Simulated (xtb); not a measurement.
# CH5CuOS (SMILES C[S][Cu-][OH2+]) at GFN2-xTB

Aim: the vertical ionisation energy of CH5CuOS at GFN2-xTB, from 2 runs. 

The results are computed with xtb 6.7.1.

21 further runs of the same task are left out: 21 set aside as unsound or not needed.

**1. The structure to begin with**

CH5CuOS has 9 atoms, charge 0, and is taken as a singlet. As SMILES, `C[S][Cu-][OH2+]`. Geometry: a GFN2-xTB relaxation, a rough one for these elements and not checked as a minimum. This is one conformer, not always the lowest.

Bond lengths: C1–S2 1.828 Å, S2–Cu3 2.132 Å, Cu3–O4 1.916 Å, C1–H5 1.087 Å, C1–H6 1.087 Å, C1–H7 1.086 Å, O4–H8 0.968 Å, O4–H9 0.968 Å. Some angles: C1–S2–Cu3 103.1°, S2–Cu3–O4 174.9°, S2–C1–H5 109.9°, S2–C1–H6 110.0°, S2–C1–H7 106.9°, Cu3–O4–H8 104.5°, Cu3–O4–H9 104.8°, H5–C1–H6 110.4°, H5–C1–H7 109.8°, H6–C1–H7 109.8°.

**2. Energy and forces at GFN2-xTB**

xtb.inp reads:

```
$chrg 0
$spin 0
$end
```

start.xyz reads:

```xyz
9

C      0.24872000     1.65256000    -1.28148000
S      1.42878000     0.58873000    -0.37751000
Cu     0.15701000    -0.79750000     0.62548000
O     -0.84587000    -2.10485000     1.60267000
H     -0.29748000     1.06138000    -2.01190000
H     -0.43942000     2.12179000    -0.58364000
H      0.83381000     2.41424000    -1.78915000
H     -0.57689000    -1.97881000     2.52385000
H     -0.50867000    -2.95753000     1.29167000
```

Started as:

```
$ xtb start.xyz --input xtb.inp --grad --json > run.log
```

Output:

```text
* xtb version 6.7.1
[...]
          :  # basis functions                  33          :
[...]
          :  # electrons                        32          :
[...]
          :  Hamiltonian                  GFN2-xTB          :
[...]
          :  net charge                          0          :
          :  unpaired electrons                  0          :
[...]
   *** convergence criteria satisfied after 12 iterations ***
[...]
         ::                     SUMMARY                     ::
         :::::::::::::::::::::::::::::::::::::::::::::::::::::
         :: total energy             -15.890608011294 Eh    ::
         :: gradient norm              0.000462082073 Eh/a0 ::
         :: HOMO-LUMO gap              4.581758686199 eV    ::
         ::.................................................::
         :: SCC energy               -15.986638866384 Eh    ::
         :: -> isotropic ES            0.046743902105 Eh    ::
         :: -> anisotropic ES          0.004866042927 Eh    ::
         :: -> anisotropic XC          0.003998371804 Eh    ::
         :: -> dispersion             -0.004305082106 Eh    ::
         :: repulsion energy           0.096030855090 Eh    ::
         :: add. restraining           0.000000000000 Eh    ::
         :: total charge               0.000000000000 e     ::
         :::::::::::::::::::::::::::::::::::::::::::::::::::::
[...]
        16        2.0000           -0.3065597              -8.3419 (HOMO)
        17                         -0.1381831              -3.7602 (LUMO)
[...]
     #   Z          covCN         q      C6AA      α(0)
     1   6 C        3.743    -0.017    20.955     6.530
     2  16 S        1.842    -0.521   164.609    21.594
     3  29 Cu       1.573     0.233   145.609    27.477
     4   8 O        2.308    -0.440    21.590     6.276
     5   1 H        0.925     0.022     2.706     2.572
     6   1 H        0.925     0.021     2.718     2.578
     7   1 H        0.925     0.041     2.431     2.438
     8   1 H        0.805     0.331     0.636     1.253
     9   1 H        0.805     0.330     0.636     1.253
[...]
     #   Z sym  total        # sym  WBO       # sym  WBO       # sym  WBO
 ---------------------------------------------------------------------------
     1   6 C    3.989 --     2 S    1.007     6 H    0.989     5 H    0.989
                             7 H    0.988
     2  16 S    1.862 --     1 C    1.007     3 Cu   0.797
     3  29 Cu   1.253 --     2 S    0.797     4 O    0.412
     4   8 O    2.190 --     9 H    0.876     8 H    0.876     3 Cu   0.412
     5   1 H    0.999 --     1 C    0.989
     6   1 H    1.000 --     1 C    0.989
     7   1 H    0.998 --     1 C    0.988
     8   1 H    0.891 --     4 O    0.876
     9   1 H    0.891 --     4 O    0.876
 ---------------------------------------------------------------------------
[...]
molecular dipole:
                 x           y           z       tot (Debye)
 q only:       -1.285      -2.000       1.493
   full:       -1.822      -2.335       1.723       8.709
molecular quadrupole (traceless):
[...]
          | TOTAL ENERGY              -15.890608011294 Eh   |
          | GRADIENT NORM               0.000462082073 Eh/α |
          | HOMO-LUMO GAP               4.581758686199 eV   |
           -------------------------------------------------
[...]
```

Standard error:

```text
normal termination of xtb
```

Wall time 0.047 s (1 thread of Intel Xeon Platinum 8259CL at 2.50GHz (Skylake/Cascade Lake), shared host).

**3. The doublet cation**

mol.coord reads:

```
$coord
      0.470012681717      3.122885804512     -2.421646234185  c
      2.700002892343      1.112538461351     -0.713390509307  s
      0.296705898827     -1.507056584389      1.181985896431  cu
     -1.598462637037     -3.977590033419      3.028607368154  o
     -0.562155727554      2.005717514155     -3.801939990135  h
     -0.830383453683      4.009601993970     -1.102919755377  h
      1.575672539974      4.562252399117     -3.381003495874  h
     -1.090164104035     -3.739408952671      4.769385279637  h
     -0.961246987813     -5.588921705364      2.440902543395  h
$end
```

Started as:

```
$ xtb mol.coord --grad -c 1 --uhf 1 --gfn 2 --json > xtb.out
```

Output, shortened:

```text
* xtb version 6.7.1
[...]
          :  # basis functions                  33          :
[...]
          :  # electrons                        31          :
[...]
          :  Hamiltonian                  GFN2-xTB          :
[...]
          :  net charge                          1          :
          :  unpaired electrons                  1          :
[...]
   *** convergence criteria satisfied after 14 iterations ***
[...]
         ::                     SUMMARY                     ::
         :::::::::::::::::::::::::::::::::::::::::::::::::::::
         :: total energy             -15.451742807672 Eh    ::
         :: gradient norm              0.024382435353 Eh/a0 ::
         :: HOMO-LUMO gap              5.607695851679 eV    ::
         ::.................................................::
         :: SCC energy               -15.547773662760 Eh    ::
         :: -> isotropic ES            0.111345777607 Eh    ::
         :: -> anisotropic ES         -0.002470123565 Eh    ::
         :: -> anisotropic XC          0.005807691645 Eh    ::
         :: -> dispersion             -0.003765147495 Eh    ::
         :: repulsion energy           0.096030855088 Eh    ::
         :: add. restraining           0.000000000000 Eh    ::
         :: total charge               1.000000000123 e     ::
         :::::::::::::::::::::::::::::::::::::::::::::::::::::
[...]
        16        1.0235           -0.5655771             -15.3901 (HOMO)
        17                         -0.3594981              -9.7824 (LUMO)
[...]
molecular dipole:
                 x           y           z       tot (Debye)
 q only:        0.149      -1.273       0.997
   full:       -0.043      -1.560       1.208       5.017
molecular quadrupole (traceless):
[...]
          | TOTAL ENERGY              -15.451742807672 Eh   |
          | GRADIENT NORM               0.024382435353 Eh/α |
          | HOMO-LUMO GAP               5.607695851679 eV   |
           -------------------------------------------------
[...]
```

Standard error:

```text
normal termination of xtb
```

Wall time 0.06 s (1 thread of Intel Xeon Platinum 8259CL at 2.50GHz (Skylake/Cascade Lake), shared host).

**4. Results**

Level: GFN2-xTB.

| quantity | value |
| --- | --- |
| singlet CH5CuOS: total energy | -15.89061 Eh |
| singlet CH5CuOS: dipole moment | 8.71 D |
| singlet CH5CuOS: HOMO energy | -8.34 eV |
| singlet CH5CuOS: LUMO energy | -3.76 eV |
| singlet CH5CuOS: HOMO–LUMO gap | 4.58 eV |
| singlet CH5CuOS: dispersion energy | -11.30 kJ/mol |
| singlet CH5CuOS: largest force on an atom | 0.014 eV/Å |
| singlet CH5CuOS: mean polarisability (D4 model) | 72.0 bohr³ |
| doublet cation: total energy | -15.45174 Eh |
| doublet cation: HOMO energy (partly filled) | -15.39 eV |
| doublet cation: LUMO energy | -9.78 eV |
| doublet cation: dispersion energy | -9.89 kJ/mol |
| doublet cation: largest force on an atom | 0.819 eV/Å |
| doublet cation: mean polarisability (D4 model) | 68.4 bohr³ |
| vertical ionisation energy (to the doublet cation) | 11.942 eV |

**Reading.** The vertical ionisation energy comes to 11.94 eV (275 kcal/mol). No empirical shift is applied, and without it xTB methods put this difference several eV too high. Mulliken charges (doublet cation) run from -0.44 on O4 to +0.43 on Cu3.
